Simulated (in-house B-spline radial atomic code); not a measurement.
# Cm¹¹⁺: binding energies from hole states, part 2 of 2

Wanted: ΔSCF binding energies of Cm¹¹⁺.

Calculated with an in-house B-spline radial atomic code; Dirac-Coulomb Hartree-Fock. Wanted: ΔSCF binding energies of Cm¹¹⁺. The steps go on from the part before.

## 6. The 4d3/2 hole

Settings, as recorded:

```ini
Z = 96
electrons = 84.0
configuration = 1s2 2s2 2p6 3s2 3p6 3d10 4s2 4p6 4d-3 4d+6 4f14 5s2 5p6 5d10 5f3 6s2 6p2
hamiltonian = dirac
method = hf
spin_polarised = False
nucleus = fermi
rms_radius = 5.815319278795736
mass_number = 247
atomic_mass = 247.070352678
speed_of_light = 137.035999084
```

Main fields:

```text
{
  "status": "converged",
  "iterations": 9,
  "energy [hartree]": {"total": -31252.7138342, "kinetic": 39143.3996389, "nuclear": -80784.5536214, "coulomb": 10878.4545034, "exact_exchange": -490.014355093},
  "breit [hartree]": {"gaunt": 49.06536, "retardation": -5.147542, "frequency_dependence": -1.238565},
  "qed [hartree]": {"self_energy": 40.8877, "uehling": -10.9053, "wichmann_kroll": 0.6083181},
  "recoil [hartree]": 0.03870947,
  "total_with_corrections [hartree]": -31179.4051573,
  "orbitals [hartree, bohr; first row names the columns]": [
    ["name", "occ", "eps", "<r>"],
    ["1s1/2", 2.0, -4757.1962, 0.012807],
    ["2s1/2", 2.0, -917.75849, 0.052879],
    ["2p1/2", 2.0, -885.65408, 0.042602],
    ["2p3/2", 4.0, -711.34245, 0.053354],
    ["3s1/2", 2.0, -244.69251, 0.13779],
    ["3p1/2", 2.0, -230.07903, 0.12922],
    ["3p3/2", 4.0, -189.05216, 0.14841],
    ["3d3/2", 4.0, -166.25295, 0.12797],
    ["3d5/2", 6.0, -158.26752, 0.13342],
    ["4s1/2", 2.0, -71.821237, 0.29761],
    ["4p1/2", 2.0, -64.932015, 0.29529],
    ["4p3/2", 4.0, -53.989929, 0.33104],
    ["4d3/2", 3.0, -43.351464, 0.32752],
    ["4d5/2", 6.0, -41.343571, 0.33631],
    ["4f5/2", 6.0, -27.195723, 0.32108],
    ["4f7/2", 8.0, -26.787322, 0.3261],
    ["5s1/2", 2.0, -22.74669, 0.60843],
    ["5p1/2", 2.0, -19.896089, 0.62872],
    ["5p3/2", 4.0, -17.039306, 0.69833],
    ["5d3/2", 4.0, -12.672091, 0.75439],
    ["5d5/2", 6.0, -12.238357, 0.77819],
    ["5f5/2", 1.2857, -7.5429452, 0.93289],
    ["5f7/2", 1.7143, -7.4737764, 0.94455],
    ["6s1/2", 2.0, -8.7792313, 1.1988],
    ["6p1/2", 0.66667, -7.8163251, 1.2691],
    ["6p3/2", 1.3333, -7.0663576, 1.392]
  ],
  "sum_r [bohr^k]": {"-1": 841.7124, "1": 33.78832, "2": 24.99667},
  "energy_minus_base [hartree]": 41.1275816,
  "energy_minus_base_with_corrections [hartree]": 41.0702182
}
```

Run time: 1.3 s. Hardware: 1 thread, shared host.

## 7. The 4d5/2 hole

Settings, as recorded:

```ini
Z = 96
electrons = 84.0
configuration = 1s2 2s2 2p6 3s2 3p6 3d10 4s2 4p6 4d-4 4d+5 4f14 5s2 5p6 5d10 5f3 6s2 6p2
hamiltonian = dirac
method = hf
spin_polarised = False
nucleus = fermi
rms_radius = 5.815319278795736
mass_number = 247
atomic_mass = 247.070352678
speed_of_light = 137.035999084
```

Main fields:

```text
{
  "status": "converged",
  "iterations": 9,
  "energy [hartree]": {"total": -31254.7111675, "kinetic": 39149.5396917, "nuclear": -80795.3769553, "coulomb": 10881.3003784, "exact_exchange": -490.174282356},
  "breit [hartree]": {"gaunt": 49.09574, "retardation": -5.14786, "frequency_dependence": -1.23699},
  "qed [hartree]": {"self_energy": 40.88271, "uehling": -10.90516, "wichmann_kroll": 0.6083105},
  "recoil [hartree]": 0.03870373,
  "total_with_corrections [hartree]": -31181.3757158,
  "orbitals [hartree, bohr; first row names the columns]": [
    ["name", "occ", "eps", "<r>"],
    ["1s1/2", 2.0, -4757.0815, 0.012807],
    ["2s1/2", 2.0, -917.66835, 0.05288],
    ["2p1/2", 2.0, -885.61248, 0.042605],
    ["2p3/2", 4.0, -711.21632, 0.053355],
    ["3s1/2", 2.0, -244.63691, 0.1378],
    ["3p1/2", 2.0, -230.04221, 0.12923],
    ["3p3/2", 4.0, -188.988, 0.1484],
    ["3d3/2", 4.0, -166.27642, 0.12783],
    ["3d5/2", 6.0, -158.16111, 0.13358],
    ["4s1/2", 2.0, -71.794815, 0.29764],
    ["4p1/2", 2.0, -65.129317, 0.29534],
    ["4p3/2", 4.0, -53.862482, 0.33117],
    ["4d3/2", 4.0, -43.360466, 0.32583],
    ["4d5/2", 5.0, -41.300016, 0.33826],
    ["4f5/2", 6.0, -27.302212, 0.32121],
    ["4f7/2", 8.0, -26.666874, 0.32626],
    ["5s1/2", 2.0, -22.741776, 0.60855],
    ["5p1/2", 2.0, -19.910277, 0.62849],
    ["5p3/2", 4.0, -17.029505, 0.69862],
    ["5d3/2", 4.0, -12.69347, 0.75518],
    ["5d5/2", 6.0, -12.222238, 0.77726],
    ["5f5/2", 1.2857, -7.5455902, 0.93262],
    ["5f7/2", 1.7143, -7.4694317, 0.94521],
    ["6s1/2", 2.0, -8.778467, 1.1989],
    ["6p1/2", 0.66667, -7.8184458, 1.2688],
    ["6p3/2", 1.3333, -7.0644404, 1.3923]
  ],
  "sum_r [bohr^k]": {"-1": 841.8251, "1": 33.78543, "2": 24.99965},
  "energy_minus_base [hartree]": 39.1302483,
  "energy_minus_base_with_corrections [hartree]": 39.0996596
}
```

It took 1.3 s on 1 thread, shared host.

## 8. The 4f5/2 hole

Settings, as recorded:

```ini
Z = 96
electrons = 84.0
configuration = 1s2 2s2 2p6 3s2 3p6 3d10 4s2 4p6 4d10 4f-5 4f+8 5s2 5p6 5d10 5f3 6s2 6p2
hamiltonian = dirac
method = hf
spin_polarised = False
nucleus = fermi
rms_radius = 5.815319278795736
mass_number = 247
atomic_mass = 247.070352678
speed_of_light = 137.035999084
```

Main fields:

```text
{
  "status": "converged",
  "iterations": 9,
  "energy [hartree]": {"total": -31268.8045691, "kinetic": 39163.719029, "nuclear": -80822.8099723, "coulomb": 10881.4311254, "exact_exchange": -491.144751201},
  "breit [hartree]": {"gaunt": 49.13787, "retardation": -5.15764, "frequency_dependence": -1.238166},
  "qed [hartree]": {"self_energy": 40.88671, "uehling": -10.90475, "wichmann_kroll": 0.6082884},
  "recoil [hartree]": 0.03870601,
  "total_with_corrections [hartree]": -31195.4335605,
  "orbitals [hartree, bohr; first row names the columns]": [
    ["name", "occ", "eps", "<r>"],
    ["1s1/2", 2.0, -4756.7901, 0.012807],
    ["2s1/2", 2.0, -917.47209, 0.052885],
    ["2p1/2", 2.0, -885.36462, 0.042609],
    ["2p3/2", 4.0, -711.04342, 0.053364],
    ["3s1/2", 2.0, -244.69255, 0.13782],
    ["3p1/2", 2.0, -230.04475, 0.12925],
    ["3p3/2", 4.0, -189.06694, 0.14845],
    ["3d3/2", 4.0, -166.22392, 0.12783],
    ["3d5/2", 6.0, -158.2548, 0.13348],
    ["4s1/2", 2.0, -71.896204, 0.29756],
    ["4p1/2", 2.0, -65.118845, 0.29526],
    ["4p3/2", 4.0, -54.031292, 0.33095],
    ["4d3/2", 4.0, -43.266295, 0.32582],
    ["4d5/2", 6.0, -41.356871, 0.33622],
    ["4f5/2", 5.0, -27.326433, 0.32071],
    ["4f7/2", 8.0, -26.82655, 0.32577],
    ["5s1/2", 2.0, -22.749034, 0.60836],
    ["5p1/2", 2.0, -19.903339, 0.62853],
    ["5p3/2", 4.0, -17.039248, 0.69832],
    ["5d3/2", 4.0, -12.684174, 0.75547],
    ["5d5/2", 6.0, -12.237101, 0.77824],
    ["5f5/2", 1.2857, -7.5339516, 0.93427],
    ["5f7/2", 1.7143, -7.4767433, 0.94418],
    ["6s1/2", 2.0, -8.7796933, 1.1987],
    ["6p1/2", 0.66667, -7.817628, 1.2689],
    ["6p3/2", 1.3333, -7.0664296, 1.392]
  ],
  "sum_r [bohr^k]": {"-1": 842.1109, "1": 33.78742, "2": 24.99194},
  "energy_minus_base [hartree]": 25.0368467,
  "energy_minus_base_with_corrections [hartree]": 25.0418149
}
```

Run time: 1.3 s. Hardware: 1 thread, shared host.

## 9. The 4f7/2 hole

Settings, as recorded:

```ini
Z = 96
electrons = 84.0
configuration = 1s2 2s2 2p6 3s2 3p6 3d10 4s2 4p6 4d10 4f-6 4f+7 5s2 5p6 5d10 5f3 6s2 6p2
hamiltonian = dirac
method = hf
spin_polarised = False
nucleus = fermi
rms_radius = 5.815319278795736
mass_number = 247
atomic_mass = 247.070352678
speed_of_light = 137.035999084
```

Main fields:

```text
{
  "status": "converged",
  "iterations": 9,
  "energy [hartree]": {"total": -31269.3310626, "kinetic": 39165.2172255, "nuclear": -80826.1002668, "coulomb": 10882.7433767, "exact_exchange": -491.191398048},
  "breit [hartree]": {"gaunt": 49.15173, "retardation": -5.157615, "frequency_dependence": -1.23789},
  "qed [hartree]": {"self_energy": 40.88468, "uehling": -10.9047, "wichmann_kroll": 0.6082856},
  "recoil [hartree]": 0.038704,
  "total_with_corrections [hartree]": -31195.9478645,
  "orbitals [hartree, bohr; first row names the columns]": [
    ["name", "occ", "eps", "<r>"],
    ["1s1/2", 2.0, -4756.7548, 0.012807],
    ["2s1/2", 2.0, -917.43492, 0.052885],
    ["2p1/2", 2.0, -885.32927, 0.04261],
    ["2p3/2", 4.0, -711.00477, 0.053363],
    ["3s1/2", 2.0, -244.66133, 0.13782],
    ["3p1/2", 2.0, -230.05678, 0.12927],
    ["3p3/2", 4.0, -189.00904, 0.14844],
    ["3d3/2", 4.0, -166.27708, 0.12789],
    ["3d5/2", 6.0, -158.1626, 0.13345],
    ["4s1/2", 2.0, -71.884091, 0.29758],
    ["4p1/2", 2.0, -65.184395, 0.29527],
    ["4p3/2", 4.0, -53.988015, 0.33101],
    ["4d3/2", 4.0, -43.395564, 0.32569],
    ["4d5/2", 6.0, -41.257843, 0.3364],
    ["4f5/2", 6.0, -27.363288, 0.32081],
    ["4f7/2", 7.0, -26.780984, 0.32584],
    ["5s1/2", 2.0, -22.747123, 0.60841],
    ["5p1/2", 2.0, -19.911881, 0.6284],
    ["5p3/2", 4.0, -17.034325, 0.69846],
    ["5d3/2", 4.0, -12.693635, 0.75512],
    ["5d5/2", 6.0, -12.229475, 0.7786],
    ["5f5/2", 1.2857, -7.5493467, 0.93212],
    ["5f7/2", 1.7143, -7.464066, 0.94604],
    ["6s1/2", 2.0, -8.7794009, 1.1988],
    ["6p1/2", 0.66667, -7.8188056, 1.2688],
    ["6p3/2", 1.3333, -7.0655397, 1.3921]
  ],
  "sum_r [bohr^k]": {"-1": 842.1451, "1": 33.78619, "2": 24.99354},
  "energy_minus_base [hartree]": 24.5103532,
  "energy_minus_base_with_corrections [hartree]": 24.527511
}
```

It took 1.3 s on 1 thread, shared host.

## 10. Binding energies

The summary covers parts 1 to 2.

| hole | ΔSCF (eV) | with Breit, QED, recoil (eV) | −ε of the parent (eV) | −ε less ΔSCF (eV) |
| --- | --- | --- | --- | --- |
| 3d5/2 | 4214.04 | 4207.44 | 4246.76 | 32.71 |
| 4s | 1891.82 | 1885.24 | 1904.89 | 13.06 |
| 4p1/2 | 1708.56 | 1702.46 | 1721.86 | 13.29 |
| 4p3/2 | 1409.41 | 1406.59 | 1420.77 | 11.37 |
| 4d3/2 | 1119.14 | 1117.58 | 1130.87 | 11.73 |
| 4d5/2 | 1064.79 | 1063.96 | 1075.96 | 11.18 |
| 4f5/2 | 681.29 | 681.42 | 693.47 | 12.18 |
| 4f7/2 | 666.96 | 667.43 | 678.85 | 11.89 |

What this shows: Relaxation of the remaining electrons brings each binding energy under −ε, by 32.7 eV for 3d5/2 and 11.89 eV for 4f7/2. The spin-orbit splitting of the 4f hole is 13.99 eV with those corrections. Two partly filled shells share a symmetry and can mix in the average, which may lower the energy, in these hole states: 4p1/2; 4p3/2; 4f5/2; 4f7/2. Values are for the free ion, measured from the vacuum level.
